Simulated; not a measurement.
CH6SeSiSn, SMILES [CH2]1[Se][SiH2][SnH2]1, a geometry optimisation

Program: the DFT code, driven from Python.

Contents of `ch6sesisn.xyz`:
```text
10

C    -1.17980    0.70450   -0.34860
Se   -1.74060   -1.15850   -0.21770
Si    0.41250   -1.54090    0.28050
Sn    0.95790    0.87590    0.06620
H    -1.42450    1.11020   -1.40560
H    -1.79910    1.36570    0.37610
H     0.63900   -2.01480    1.68000
H     1.16100   -2.31830   -0.74890
H     1.21850    1.66430    1.64270
H     1.83810    1.26070   -1.32170
```

The script, `ch6sesisn_opt.py`:
```python
"""Relax the CH6SeSiSn molecule."""

import itertools

import dft as az
from ase.data import atomic_numbers, covalent_radii
import numpy as np

ch6sesisn = az.Crystal.molecule_from_extxyz("ch6sesisn.xyz")

model = (
    ch6sesisn.calculation()
    .basis(gaussian="def2-SVP")
    .functional("b3lyp")
)
symbols = [site.symbol for site in ch6sesisn.cartesian_sites]
start = np.array([site.position_ang for site in ch6sesisn.cartesian_sites], dtype=float)
data = model.relax(force_tolerance=0.02).run(threads=1, pin="off").report
end = np.array(data["positions_ang"])

print(f"E = {data['free_energy_ev']:.6f} eV = {data['free_energy_ev'] / 27.211386246:.7f} Ha")
print("converged:", data["converged"], " doubts:", data["published_state_doubts"] or "none")

# pairs closer than 1.2 times the sum of covalent radii, before or after
radius = [covalent_radii[atomic_numbers[s]] for s in symbols]
span = lambda where, i, j: np.linalg.norm(where[i] - where[j])
bonded = [(i, j) for i, j in itertools.combinations(range(len(symbols)), 2) if min(span(start, i, j), span(end, i, j)) < 1.2 * (radius[i] + radius[j])]
print("pair        before    after (A)")
for i, j in bonded:
    print(f"{symbols[i]}{i}-{symbols[j]}{j}".ljust(10), f"{span(start, i, j):8.4f} {span(end, i, j):8.4f}")

charges = data["charge_distribution"]
print("dipole moment", round(4.803205 * float(np.linalg.norm(charges["dipole_moment_e_ang"])), 3), "D")
print("Mulliken:", [(s, round(q, 3)) for s, q in zip(symbols, charges["mulliken_charges_e"])])
with open("ch6sesisn_opt.xyz", "w") as handle:
    handle.write(f"{len(symbols)}\nrelaxed CH6SeSiSn\n")
    handle.writelines(f"{s:2s} {x:11.6f} {y:11.6f} {z:11.6f}\n" for s, (x, y, z) in zip(symbols, end))
```

Output of `python ch6sesisn_opt.py`:
```text
E = -80185.375364 eV = -2946.7581930 Ha
converged: True  doubts: none
pair        before    after (A)
C0-Se1       1.9500   2.0009
C0-Sn3       2.1843   2.2110
C0-H4        1.1583   1.0987
C0-H5        1.1601   1.0988
Se1-Si2      2.2428   2.3272
Si2-Sn3      2.4868   2.5896
Si2-H6       1.4948   1.4948
Si2-H7       1.4914   1.4948
Sn3-H8       1.7818   1.7245
Sn3-H9       1.6879   1.7243
dipole moment 1.476 D
Mulliken: [('C', -0.282), ('Se', -0.196), ('Si', 0.264), ('Sn', 0.369), ('H', 0.076), ('H', 0.076), ('H', -0.065), ('H', -0.065), ('H', -0.089), ('H', -0.089)]
```

File `ch6sesisn_opt.xyz` afterwards:
```text
10
relaxed CH6SeSiSn
C    -1.252971    0.834958   -0.380040
Se   -1.691398   -1.110193   -0.212824
Si    0.506135   -1.659073    0.321284
Sn    0.908758    0.887788    0.081195
H    -1.483978    1.169115   -1.400880
H    -1.864134    1.402525    0.335289
H     0.659428   -2.287275    1.669026
H     1.155419   -2.576984   -0.663823
H     1.279511    1.819772    1.483934
H     1.866230    1.468168   -1.230162
```

Reading the output:
- Total energies depend on the basis set; only differences at equal settings carry meaning.
- The end point is the stationary point reached from this start; no frequency run checks that it is a minimum, and the basis set is modest.
- def2 sets replace the cores of elements past krypton by effective core potentials.
- b3lyp holds the VWN-RPA fit, as in Gaussian; the form of ORCA and Turbomole is b3lyp5.
- Wall time of the script: 62 s on 1 thread of Arm Neoverse V1, on a shared host, peak memory 0.41 GiB.

(Lines on the test bed's own set-up are left out of the output.)
